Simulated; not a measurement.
# At (bcc): a single-point run

Wanted: a converged single-point run for At (bcc), and a check of what comes out.

Program: an electronic-structure code. Level of theory: DFT PBE, scalar-relativistic, plane waves, PAW. These are calculated values, not measurements.

### 1 The structure to begin with

Symmetry: Im-3m, No. 229, cubic system. The conventional cell has a = 4.306 Å, b = 4.306 Å, c = 4.306 Å, α = 90.00°, β = 90.00°, γ = 90.00°. Around At (site symmetry m-3m) lie 8 At at 3.73 Å.

The input asks for a charge of +10 e on the cell.

Structure file:

```cif
data_structure
_symmetry_space_group_name_H-M 'Im-3m'
_symmetry_Int_Tables_number 229
_cell_length_a 4.3055
_cell_length_b 4.3055
_cell_length_c 4.3055
_cell_angle_alpha 90.000
_cell_angle_beta 90.000
_cell_angle_gamma 90.000
_cell_volume 79.81
loop_
_atom_site_label
_atom_site_type_symbol
_atom_site_symmetry_multiplicity
_atom_site_Wyckoff_symbol
_atom_site_fract_x
_atom_site_fract_y
_atom_site_fract_z
_atom_site_occupancy
At1 At 2 a 0.00000 0.00000 0.00000 1
```

### 2 The run

The input, input.yaml:

```yaml
crystal:
  lattice:
    - [-2.1527669248, 2.1527669248, 2.1527669248]
    - [2.1527669248, -2.1527669248, 2.1527669248]
    - [2.1527669248, 2.1527669248, -2.1527669248]
  atoms:
    - { symbol: At, position: [0.0, 0.0, 0.0] }
basis:
  ecutwfc: 600
  ecutrho_ratio: 5
kpoints:
  mp_grid: { grid: [14, 14, 14] }
hamiltonian:
  xc: pbe
scf:
  occupations: { method: gaussian, width: 0.05 }
  max_iter: 50
output:
  forces: true
  stress: true
total_charge: 10
```

The run is started by

```sh
> dft run input.yaml --threads 2 --pin off --max-ram 3072MiB --backend cpu --events-out ev --progress --plain --runs-dir out
```

Log:

```text
Warning: basis.ecutwfc = 600 eV is below the records' recommended 620 eV, and the density's cutoff is lower with it unless basis.ecutrho_ratio is high enough to keep the records' density cutoff: compare with a run at a higher cutoff
Warning: RAYON_NUM_THREADS=2 ignored (pool sized by the plan → 2); use --threads N
Engine: dft, x86_64-unknown-linux-gnu
Pseudopotentials: kind: paw
Pseudopotential: At, paw, valence charge 25, recommended cutoff 620 eV (normal), At.paw
Functional definition: PBE
  parameter kappa = 0.804
  parameter beta = 0.06672455060314922
  exchange = pbe_x(kappa = kappa, mu = beta*pi^2/3)
  correlation = pbe_c(beta = beta)
Crystal: 1 atoms, lattice volume = 39.907 Å³
Basis set: ecut = 600 eV, 1289 PW (Γ), exchange–correlation on 72×72×72 points (8 copies of the dense FFT grid, shifted against one another)
Bands: 12, of which v1, the nominal top of the filled ones, is band 8 counted from 1 (7 counted from 0)
Symmetry: 48 space group operations
Space group: Im-3m (ITA 229), of the structure as read, at distance tolerance 3.4e-5 Å
k-points: 104 of 2744
Non-local potential: At, projectors of the file, l = 0: 3, l = 1: 3, l = 2: 3, l = 3: 2
PAW form: soft (Blöchl's): semilocal exchange-correlation on the pseudo side does not see the compensation charge
PAW one-centre angular grid: At, 590 points (default); XC on 64 Gauss nodes
Initial density: superposition of atomic densities (chi_scale 0.1, normalization cell)
Initial wavefunctions: pseudopotential atomic-orbital guess
Functional: x = pbe(κ = 0.804, μ = 0.2195149727645171), c = pbe(β = 0.06672455060314922)
SCF iter   1: F=—  HF=-17757.589849 eV  |F-HF|=—  |Δ(HF+E_count)|=         —  Δρ=1.02e0  dr2=2.39e2  ethr=3.10e-3  ⟨swp⟩=12.1  Hψ=15629  notcnv=0
preconditioner: auto → none  [insulator: Δε(μ)=0.056 eV  Ē_g=52.075 eV  σ=0.050 eV  W_gap=0.51  n_scr=12 (ndim 8)  ℏωp=15.6 eV  f_vac=0.000  D(μ)=71.51/eV (n_scr^D=3996)  ε∞_Penn≈1.1]
SCF iter   2: F=—  HF=-17647.694788 eV  |F-HF|=—  |Δ(HF+E_count)|=    1.10e2  Δρ=4.04e-1  dr2=3.85e1  ethr=3.10e-3  ⟨swp⟩=5.9  Hψ=5565  notcnv=0  defer=7
SCF iter   3: F=—  HF=-17628.499929 eV  |F-HF|=—  |Δ(HF+E_count)|=    1.92e1  Δρ=3.04e-1  dr2=4.15e0  ethr=3.10e-3  ⟨swp⟩=4.1  Hψ=3857  notcnv=0  defer=1
SCF iter   4: F=—  HF=-17627.428915 eV  |F-HF|=—  |Δ(HF+E_count)|=    1.07e0  Δρ=1.79e-1  dr2=1.46e0  ethr=3.10e-3  ⟨swp⟩=2.0  Hψ=2144  notcnv=0
SCF iter   5: F=—  HF=-17628.517791 eV  |F-HF|=—  |Δ(HF+E_count)|=    1.09e0  Δρ=3.01e-1  dr2=3.94e0  ethr=3.10e-3  ⟨swp⟩=3.5  Hψ=2490  notcnv=0  defer=2  recentre
SCF iter   6: F=—  HF=-17628.034603 eV  |F-HF|=—  |Δ(HF+E_count)|=   4.83e-1  Δρ=2.39e-1  dr2=2.52e0  ethr=3.10e-3  ⟨swp⟩=2.0  Hψ=2378  notcnv=0
SCF iter   7: F=—  HF=-17628.173237 eV  |F-HF|=—  |Δ(HF+E_count)|=   1.39e-1  Δρ=2.58e-1  dr2=2.91e0  ethr=3.10e-3  ⟨swp⟩=2.0  Hψ=1455  notcnv=0
SCF iter   8: F=—  HF=-17628.048062 eV  |F-HF|=—  |Δ(HF+E_count)|=   1.25e-1  Δρ=2.42e-1  dr2=2.59e0  ethr=3.10e-3  ⟨swp⟩=1.0  Hψ=1252  notcnv=0
SCF iter   9: F=—  HF=-17628.053432 eV  |F-HF|=—  |Δ(HF+E_count)|=   5.37e-3  Δρ=2.44e-1  dr2=2.63e0  ethr=3.10e-3  ⟨swp⟩=1.1  Hψ=1272  notcnv=0
SCF iter  10: F=—  HF=-17628.054958 eV  |F-HF|=—  |Δ(HF+E_count)|=   1.53e-3  Δρ=2.44e-1  dr2=2.62e0  ethr=3.10e-3  ⟨swp⟩=2.0  Hψ=1449  notcnv=0
SCF iter  11: F=—  HF=-17628.052894 eV  |F-HF|=—  |Δ(HF+E_count)|=   2.06e-3  Δρ=2.43e-1  dr2=2.59e0  ethr=3.10e-3  ⟨swp⟩=1.0  Hψ=1254  notcnv=0
SCF iter  12: F=—  HF=-17628.052048 eV  |F-HF|=—  |Δ(HF+E_count)|=   8.46e-4  Δρ=2.38e-1  dr2=2.47e0  ethr=3.10e-3  ⟨swp⟩=1.2  Hψ=1274  notcnv=0
SCF iter  13: F=—  HF=-17627.990146 eV  |F-HF|=—  |Δ(HF+E_count)|=   6.19e-2  Δρ=2.31e-1  dr2=2.34e0  ethr=3.10e-3  ⟨swp⟩=1.3  Hψ=1295  notcnv=0
SCF iter  14: F=—  HF=-17627.738510 eV  |F-HF|=—  |Δ(HF+E_count)|=   2.52e-1  Δρ=1.88e-1  dr2=1.56e0  ethr=3.10e-3  ⟨swp⟩=2.0  Hψ=1489  notcnv=0
SCF iter  15: F=—  HF=-17627.876545 eV  |F-HF|=—  |Δ(HF+E_count)|=   1.38e-1  Δρ=2.39e-1  dr2=2.65e0  ethr=3.10e-3  ⟨swp⟩=3.5  Hψ=2754  notcnv=0  defer=1
SCF iter  16: F=—  HF=-17627.433211 eV  |F-HF|=—  |Δ(HF+E_count)|=   4.43e-1  Δρ=6.93e-2  dr2=2.20e-1  ethr=3.10e-3  ⟨swp⟩=2.0  Hψ=1890  notcnv=0
SCF iter  17: F=—  HF=-17627.722098 eV  |F-HF|=—  |Δ(HF+E_count)|=   2.89e-1  Δρ=1.82e-1  dr2=1.45e0  ethr=1.47e-3  ⟨swp⟩=2.1  Hψ=1613  notcnv=0  recentre
SCF iter  18: F=—  HF=-17627.835153 eV  |F-HF|=—  |Δ(HF+E_count)|=   1.13e-1  Δρ=2.03e-1  dr2=1.80e0  ethr=1.47e-3  ⟨swp⟩=1.0  Hψ=1764  notcnv=0
SCF iter  19: F=—  HF=-17627.579952 eV  |F-HF|=—  |Δ(HF+E_count)|=   2.55e-1  Δρ=1.59e-1  dr2=1.11e0  ethr=1.47e-3  ⟨swp⟩=1.0  Hψ=1522  notcnv=0
SCF iter  20: F=—  HF=-17627.442745 eV  |F-HF|=—  |Δ(HF+E_count)|=   1.37e-1  Δρ=1.37e-1  dr2=8.38e-1  ethr=1.47e-3  ⟨swp⟩=1.0  Hψ=1252  notcnv=0
SCF iter  21: F=—  HF=-17627.401952 eV  |F-HF|=—  |Δ(HF+E_count)|=   4.08e-2  Δρ=2.30e-2  dr2=2.12e-2  ethr=1.47e-3  ⟨swp⟩=1.0  Hψ=1696  notcnv=0
SCF iter  22: F=—  HF=-17627.405925 eV  |F-HF|=—  |Δ(HF+E_count)|=   3.97e-3  Δρ=4.51e-2  dr2=8.58e-2  ethr=1.41e-4  ⟨swp⟩=1.6  Hψ=1330  notcnv=0  defer=8
SCF iter  23: F=—  HF=-17627.410710 eV  |F-HF|=—  |Δ(HF+E_count)|=   4.78e-3  Δρ=6.15e-2  dr2=1.61e-1  ethr=1.41e-4  ⟨swp⟩=1.1  Hψ=1266  notcnv=0
SCF iter  24: F=—  HF=-17627.437757 eV  |F-HF|=—  |Δ(HF+E_count)|=   2.70e-2  Δρ=1.10e-1  dr2=5.21e-1  ethr=1.41e-4  ⟨swp⟩=1.0  Hψ=1248  notcnv=0  recentre
SCF iter  25: F=—  HF=-17627.419410 eV  |F-HF|=—  |Δ(HF+E_count)|=   1.83e-2  Δρ=8.25e-2  dr2=2.93e-1  ethr=1.41e-4  ⟨swp⟩=1.0  Hψ=1265  notcnv=0
SCF iter  26: F=—  HF=-17627.417733 eV  |F-HF|=—  |Δ(HF+E_count)|=   1.68e-3  Δρ=7.91e-2  dr2=2.68e-1  ethr=1.41e-4  ⟨swp⟩=1.0  Hψ=1264  notcnv=0
SCF iter  27: F=—  HF=-17627.418112 eV  |F-HF|=—  |Δ(HF+E_count)|=   3.79e-4  Δρ=8.06e-2  dr2=2.78e-1  ethr=1.41e-4  ⟨swp⟩=1.1  Hψ=1259  notcnv=0  defer=2
SCF iter  28: F=—  HF=-17627.413731 eV  |F-HF|=—  |Δ(HF+E_count)|=   4.38e-3  Δρ=6.60e-2  dr2=1.91e-1  ethr=1.41e-4  ⟨swp⟩=2.3  Hψ=1615  notcnv=0  defer=5
SCF iter  29: F=—  HF=-17627.404104 eV  |F-HF|=—  |Δ(HF+E_count)|=   9.63e-3  Δρ=1.45e-2  dr2=9.09e-3  ethr=1.41e-4  ⟨swp⟩=1.1  Hψ=1262  notcnv=0
SCF iter  30: F=—  HF=-17627.403837 eV  |F-HF|=—  |Δ(HF+E_count)|=   2.67e-4  Δρ=1.57e-3  dr2=1.08e-4  ethr=6.06e-5  ⟨swp⟩=1.3  Hψ=1496  notcnv=0
SCF iter  31: F=—  HF=-17627.403851 eV  |F-HF|=—  |Δ(HF+E_count)|=   1.43e-5  Δρ=3.06e-4  dr2=4.04e-6  ethr=7.21e-7  ⟨swp⟩=1.0  Hψ=1297  notcnv=0
SCF iter  32: F=—  HF=-17627.403852 eV  |F-HF|=—  |Δ(HF+E_count)|=   1.35e-6  Δρ=7.99e-5  dr2=2.76e-7  ethr=2.70e-8  ⟨swp⟩=2.0  Hψ=1471  notcnv=0
SCF iter  33: F=-17627.403852 eV  HF=-17627.403852 eV  |F-HF|=3.61e-9  |Δ(HF+E_count)|=   1.21e-7  Δρ=1.60e-5  dr2=1.07e-8  ethr=6.67e-10  ⟨swp⟩=3.0  Hψ=5114  notcnv=0
smearing: bands 4 to 8 share 7.000 electrons (bands counted from 0; each is filled to between 0.6793 and 0.7182 of a full level; at each k-point the levels lie within 3.7e-3 eV, against a smearing width of 0.0500 eV). The entropy term TS of this state is 0.1228 eV
SCF 1 converged in 33 iterations: F = -17627.403852 eV  dr2 = 1.07e-8
SCF converged after 33 iterations
Free energy (F): -17627.403852 eV
Harris-Foulkes:  -17627.403852 eV  (|F-HF|=3.61e-9)
Internal energy: -17627.281032 eV  (E = F + TS)
E sigma→0 (E₀):  -17627.342442 eV
Entropy (-TS):   -0.122821 eV (-122.821 meV/atom)
Fermi energy:    -62.882976 eV
--- Per-component energies (eV) ---
  E_band       = -1741.972332
  E_kinetic    = 594.016681
  E_local      = -6697.940053  (includes V_loc(G=0)·N_el)
  E_nonlocal   = 1805.304054
  E_hartree    = 1761.549224
  E_xc         = -139.367599
  E_vxc        = -147.188688  (∫ρ·V_xc dr)
  E_paw        = -11147.331827  (= ΣΔE_a)
  E_vpaw       = -819.262027  (= ΣTr[D̂ρ^β])
  E_aug_tail   = -0.000051  (compensation charges beyond the density's cutoff)
  E_ewald      = -3803.511460
  E_smearing   = -0.122821  (= −TS)
  E_closure    = -0.000000  (closes the sum)
  E_deformation_potential = 145.833615  (in the stress; not in F)
  Σ components = -17627.403852   (vs F -17627.403852, Δ=0.00e0)
--- Forces (eV/Å), atoms counted from 1 ---
  atom   1  At     0.00000000    -0.00000000    -0.00000000
  max |Σ_I F_I| component: 1.23e-31 eV/Å
--- Stress (GPa, compression-positive) ---
     -347.431185      -0.000000      -0.000000
       -0.000000    -347.431185      -0.000000
        0.000000      -0.000000    -347.431185
  P = ⅓ Tr σ = -347.4312 GPa (-3474.312 kbar)
```

It took 5.5 s on 2 threads of AMD EPYC 7R43 (Zen 3), shared host; peak memory 0.43 GiB.

### 3 A second look at the input

This run ends as converged, with warnings (cutoff below recommended, open shared shell at semilocal close). It gives a pressure of -347 GPa, which is large.

Look at the input: total_charge is 10. The typed charge changes the electron count, so this is no longer the system that was meant.

Run again and compare: delete total_charge (the default then holds).

### 4 A check with that setting changed

Other changes include scf.max_iter, output requests.

Changes to input.yaml since step 2:

```diff
@@ -16,3 +16,2 @@
   occupations: { method: gaussian, width: 0.05 }
-  max_iter: 50
 output:
@@ -20,2 +19,2 @@
   stress: true
-total_charge: 10
+  eigenvalues: true
```

The run is started by

```sh
> dft run input.yaml --threads 2 --pin off --max-ram 3072MiB --backend cpu --events-out ev --progress --plain --runs-dir out
```

From the output:

```text
[...]
Basis set: ecut = 600 eV, 1289 PW (Γ), exchange–correlation on 72×72×72 points (8 copies of the dense FFT grid, shifted against one another)
[...]
k-points: 104 of 2744
[...]
SCF iter   1: F=—  HF=-17754.282514 eV  |F-HF|=—  |Δ(HF+E_count)|=         —  Δρ=4.96e-3  dr2=1.22e-2  ethr=3.10e-3  ⟨swp⟩=5.4  Hψ=9427  notcnv=0
preconditioner: auto → Kerker (q_TF=auto, 2.524 Å⁻¹)  [metal: Δε(μ)=0.005 eV  Ē_g=13.413 eV  σ=0.050 eV  W_gap=0.06  n_scr=12 (ndim 8)  ℏωp=15.6 eV  f_vac=0.000  D(μ)=3.41/eV (n_scr^D=42)]
SCF iter   2: F=—  HF=-17754.283362 eV  |F-HF|=—  |Δ(HF+E_count)|=   8.48e-4  Δρ=3.47e-3  dr2=6.22e-3  ethr=4.89e-5  ⟨swp⟩=1.7  Hψ=2796  notcnv=0  defer=7
[...]
SCF iter   5: F=—  HF=-17754.283762 eV  |F-HF|=—  |Δ(HF+E_count)|=   6.88e-6  Δρ=3.18e-5  dr2=4.57e-7  ethr=1.62e-8  ⟨swp⟩=2.0  Hψ=2320  notcnv=0  defer=7
SCF iter   6: F=-17754.283762 eV  HF=-17754.283762 eV  |F-HF|=2.24e-8  |Δ(HF+E_count)|=   5.91e-7  Δρ=1.07e-5  dr2=3.64e-8  ethr=4.00e-10  ⟨swp⟩=8.1  Hψ=9640  notcnv=0
[...]
SCF converged after 6 iterations
Free energy (F): -17754.283762 eV
[...]
E sigma→0 (E₀):  -17754.281656 eV
[...]
Fermi energy:    9.376437 eV
[...]
  P = ⅓ Tr σ = 0.0005 GPa (0.005 kbar)
[...]
```

Run time: 1.9 s. Hardware: 2 threads of AMD EPYC 7R43 (Zen 3), shared host; peak memory 0.46 GiB.

```tsv
run	ending	energy change	pressure (GPa)	gap (eV)	force (eV/Å)	cycles	time
first try	converged	not comparable	-347.4	0.00	0.00	33	5.5 s
second try	converged	-	0.0	0.00	0.00	6	1.9 s
```

### 5 Results

| quantity | value |
| --- | --- |
| first try | converged, 33 SCF cycles |
| fault in the input | wrong charge |
| second try | converged, 6 SCF cycles |
| energy (zero set by the potentials) | -17754.2838 eV |
| pressure | 0.00 GPa |
| gap on the mesh | none (metal on this mesh) |
| largest force | 0.000 eV/Å |

**Reading.** Both runs converge, but their results differ; on mending, the pressure goes from -347.4 to 0.0 GPa. Only the second answers the question as it was meant.
